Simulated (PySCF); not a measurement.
**CaBr (SMILES [Ca][Br]) at 6 levels**

Aim: a comparison of 6 runs (U-wB97X-V/STO-3G, UM06-2X/STO-3G, UMP2/STO-3G, NEVPT2(3,3)/STO-3G, UCCSDT/STO-3G, UCCSD(T)/STO-3G) of CaBr. The job is set up through a Python script.

The results are computed with PySCF 2.14.0.

5 further runs of the same task are left out: 5 set aside as unsound or not needed.

### 1 The structure to begin with

CaBr has 2 atoms, charge 0, and is taken as a doublet. SMILES: `[Ca][Br]`. The Ca1–Br2 distance was set to 7.372 Å, away from the relaxed value.

### 2 A single-point energy at U-wB97X-V/STO-3G (run 1)

File input.py:

```python
from pyscf import gto, dft

mol = gto.Mole()
mol.atom = 'Ca 0.000000 0.000000 -4.738890; Br 0.000000 0.000000 2.632710'
mol.spin = 1
mol.basis = 'sto-3g'
mol.verbose = 3
mol.max_memory = 1860
mol.build()

mf = dft.UKS(mol)
mf.xc = 'wb97x-v'
mf.conv_tol = 1e-10
mf.grids.level = 5
mf.nlcgrids.level = 1
mf.kernel()
if not mf.converged:
    mf = mf.newton().run(mf.mo_coeff, mf.mo_occ)

etot = mf.e_tot
print('E(%s) = %.9f' % ('WB97X-V', etot))
```

Command:

```bash
$ OMP_NUM_THREADS=1 python input.py
```

The program printed:

```text
WARN: HOMO -0.0112220917451986 >= LUMO -0.0112220917451944

converged SCF energy = -3216.42896192462  <S^2> = 0.75  2S+1 = 2
E(WB97X-V) = -3216.428961925
```

It took 9.6 s on 1 thread of Arm Neoverse V2, shared host; peak memory 0.21 GiB.

### 3 A single-point energy at UM06-2X/STO-3G (run 2)

File start.xyz:

```xyz
2
BrCa
Ca     0.000000     0.000000    -4.738890
Br     0.000000     0.000000     2.632710
```

File calc.py:

```python
from pyscf import gto, dft

system = gto.Mole()
system.atom = 'start.xyz'
system.charge = 0
system.basis = 'sto-3g'
system.verbose = 4
system.max_memory = 1860
system.spin = 1
system.build()

ks = dft.UKS(system, xc='m06-2x')
ks.conv_tol = 1e-10
ks.grids.level = 5
ks.kernel()
if not ks.converged:
    ks = ks.newton().run(ks.mo_coeff, ks.mo_occ)

e_tot = ks.e_tot
print('Final energy', e_tot)
```

Command:

```bash
$ OMP_NUM_THREADS=1 python calc.py
```

The program printed:

```text
PySCF version 2.14.0

[INPUT] num. atoms = 2
[INPUT] num. electrons = 55
[INPUT] charge = 0
[INPUT] spin (= nelec alpha-beta = 2S) = 1
[INPUT] symmetry False subgroup None
[INPUT] Mole.unit = angstrom
[INPUT] Symbol           X                Y                Z      unit          X                Y                Z       unit  Magmom
[INPUT]  1 Ca     0.000000000000   0.000000000000  -4.738890000000 AA    0.000000000000   0.000000000000  -8.955204234440 Bohr   0.0
[INPUT]  2 Br     0.000000000000   0.000000000000   2.632710000000 AA    0.000000000000   0.000000000000   4.975100865404 Bohr   0.0

nuclear repulsion = 50.250155684519
number of shells = 15
number of NR pGTOs = 93
number of NR cGTOs = 31
basis = sto-3g
ecp = {}

[... 41 lines left out ...]
[... the frontier-level lines of each cycle are left out ...]
[... 9 lines left out ...]
[... 9 lines left out ...]
[... 10 lines left out ...]
[... 44 lines left out ...]
converged SCF energy = -3216.72569548841  <S^2> = 0.75  2S+1 = 2
Final energy -3216.725695488412
```

It took 6.3 s on 1 thread of Arm Neoverse V2, shared host; peak memory 0.22 GiB.

Run 3 isn't shown in full; the table further down has it.

### 4 The energy at NEVPT2(3,3)/STO-3G (run 4)

File job.py:

```python
import numpy
from pyscf import gto, scf, mp, mcscf, mrpt

system = gto.M(
    atom='''
Ca     0.000000     0.000000    -8.955204
Br     0.000000     0.000000     4.975101
''',
    basis='sto-3g',
    max_memory=1860,
    spin=1,
    verbose=3,
    unit='bohr',
)

myscf = scf.ROHF(system)
myscf.conv_tol = 1e-10
myscf.kernel()
if not myscf.converged:
    myscf = myscf.newton().run(myscf.mo_coeff, myscf.mo_occ)

pt = mp.MP2(scf.addons.convert_to_uhf(myscf)).run()
noons, natorbs = mcscf.addons.make_natural_orbitals(pt)
print('natural occupations', numpy.round(noons[:40], 4))
cas = mcscf.CASSCF(myscf, 3, 3)
cas.fix_spin_(ss=0.75)
cas.natorb = True
cas.kernel(natorbs)
e_pt2 = mrpt.NEVPT(cas).kernel()
etot = cas.e_tot + e_pt2
print('E(%s) = %.9f' % ('NEVPT2', etot))
```

Command:

```bash
$ OMP_NUM_THREADS=1 python job.py
```

The program printed:

```text
SCF not converged.
SCF energy = -3214.57566208615
converged SCF energy = -3214.62565194657
E(UMP2) = -3214.64563038699  E_corr = -0.0199784404258443
E(SCS-UMP2) = -3214.64862718458  E_corr = -0.0229752380143649
natural occupations [2.     2.     2.     2.     2.     2.     2.     2.     2.     2.
 2.     2.     2.     2.     2.     2.     2.     2.     2.     2.
 2.     2.     2.     1.999  1.999  1.999  1.9559 1.     0.0157 0.0157
 0.0157]
CASSCF energy = -3214.63662730219
CASCI E = -3214.63662730219  E(CI) = -1.12147436666874  S^2 = 0.7500000
Sr    (-1)',   E = -0.00000000000000
Si    (+1)',   E = -0.00000076348485
Sijrs (0)  ,   E = -0.00192686779191
Sijr  (+1) ,   E = -0.00180139117785
Srsi  (-1) ,   E = -0.00000243272524
Srs   (-2) ,   E = -0.00660542131437
Sij   (+2) ,   E = -0.00038079242820
Sir   (0)' ,   E = -0.00000076366274
Nevpt2 Energy = -0.010718432585165
E(NEVPT2) = -3214.647345735
```

Run time: 0.84 s. Hardware: 1 thread of Arm Neoverse V2, shared host; peak memory 0.12 GiB.

Run 5 isn't shown in full; the table further down has it.

### 5 A single-point energy at UCCSD(T)/STO-3G (run 6)

File start.xyz:

```xyz
2

Ca     0.000000     0.000000    -4.738890
Br     0.000000     0.000000     2.632710
```

File job.py:

```python
from pyscf import gto, scf, cc

molecule = gto.Mole()
molecule.atom = 'start.xyz'
molecule.basis = 'sto-3g'
molecule.max_memory = 1860
molecule.charge = 0
molecule.spin = 1
molecule.verbose = 4
molecule.build()

mf = scf.UHF(molecule)
mf.conv_tol = 1e-10
mf.kernel()
if not mf.converged:
    mf = mf.newton().run(mf.mo_coeff, mf.mo_occ)

mycc = cc.CCSD(mf, frozen=14)
mycc.kernel()
e_t = mycc.ccsd_t()
e_final = mycc.e_tot + e_t
print('E(%s) = %.9f' % ('CCSD(T)', e_final))
```

Command:

```bash
$ OMP_NUM_THREADS=1 python job.py
```

The program printed:

```text
PySCF version 2.14.0

[INPUT] num. atoms = 2
[INPUT] num. electrons = 55
[INPUT] charge = 0
[INPUT] spin (= nelec alpha-beta = 2S) = 1
[INPUT] symmetry False subgroup None
[INPUT] Mole.unit = angstrom
[INPUT] Symbol           X                Y                Z      unit          X                Y                Z       unit  Magmom
[INPUT]  1 Ca     0.000000000000   0.000000000000  -4.738890000000 AA    0.000000000000   0.000000000000  -8.955204234440 Bohr   0.0
[INPUT]  2 Br     0.000000000000   0.000000000000   2.632710000000 AA    0.000000000000   0.000000000000   4.975100865404 Bohr   0.0

nuclear repulsion = 50.250155684519
number of shells = 15
number of NR pGTOs = 93
number of NR cGTOs = 31
basis = sto-3g
ecp = {}

[... 23 lines left out ...]
WARN: beta  nocc = 27  HOMO 0.0333755923339006 >= LUMO 0.0333755923339146
[... 16 lines left out ...]
WARN: HOMO 0.0444515394457259 >= LUMO 0.0453654961354129
[... 11 lines left out ...]
WARN: beta  nocc = 27  HOMO 0.0449527791813788 >= LUMO 0.0452776483462281
[... 12 lines left out ...]
WARN: HOMO 0.0445825255644549 >= LUMO 0.0448730131777315
[... 20 lines left out ...]
WARN: HOMO -0.0208605840845593 >= LUMO -0.0376160447875242
[... 70 lines left out ...]
UCCSD converged
[... 2 lines left out ...]
E(CCSD(T)) = -3214.658565049
```

Run time: 0.66 s. Hardware: 1 thread of Arm Neoverse V2, shared host; peak memory 0.11 GiB.

### 6 Overview of the runs

```csv
run,level,nlc grid,integration grid,energy (Eh),dipole moment (D) of the reference,HOMO energy (eV),LUMO energy (eV),wall time
1,U-wB97X-V/STO-3G,1,5,-3216.428962,0.01,-4.74,-0.06,9.6 s
2,UM06-2X/STO-3G,–,5,-3216.725695,0.01,-3.74,-1.25,6.3 s
3,UMP2/STO-3G,–,–,-3214.645532,0.01,-4.05,2.84,0.62 s
4,"NEVPT2(3,3)/STO-3G",–,–,-3214.647346,0.01,–,–,0.84 s
5,UCCSDT/STO-3G,–,–,-3214.658566,0.01,-4.05,2.84,1.8 s
6,UCCSD(T)/STO-3G,–,–,-3214.658565,0.01,-4.05,2.84,0.66 s
```

### 7 Outcome

```
                                                         quantity           value
                                              run 6: total energy  -3214.65857 Eh
                      run 6: dipole moment (Hartree–Fock density)          0.01 D
run 6: HOMO energy (Hartree–Fock orbitals) (highest over α and β)        -4.05 eV
 run 6: LUMO energy (Hartree–Fock orbitals) (lowest over α and β)         2.84 eV
              run 6: correlation energy (14 core orbitals frozen)       -32.9 mEh
                                            run 6: (T) correction       -0.18 mEh
                         run 6: ⟨S²⟩ of the reference determinant           0.750
                                             run 6: T1 diagnostic           0.001
```

Totals of different functionals can't be ranked against each other. In runs 1, 2, 3, 4, 5, 6 the basis is minimal, so the values are rough. All runs together took 20 s, the longest 9.6 s.
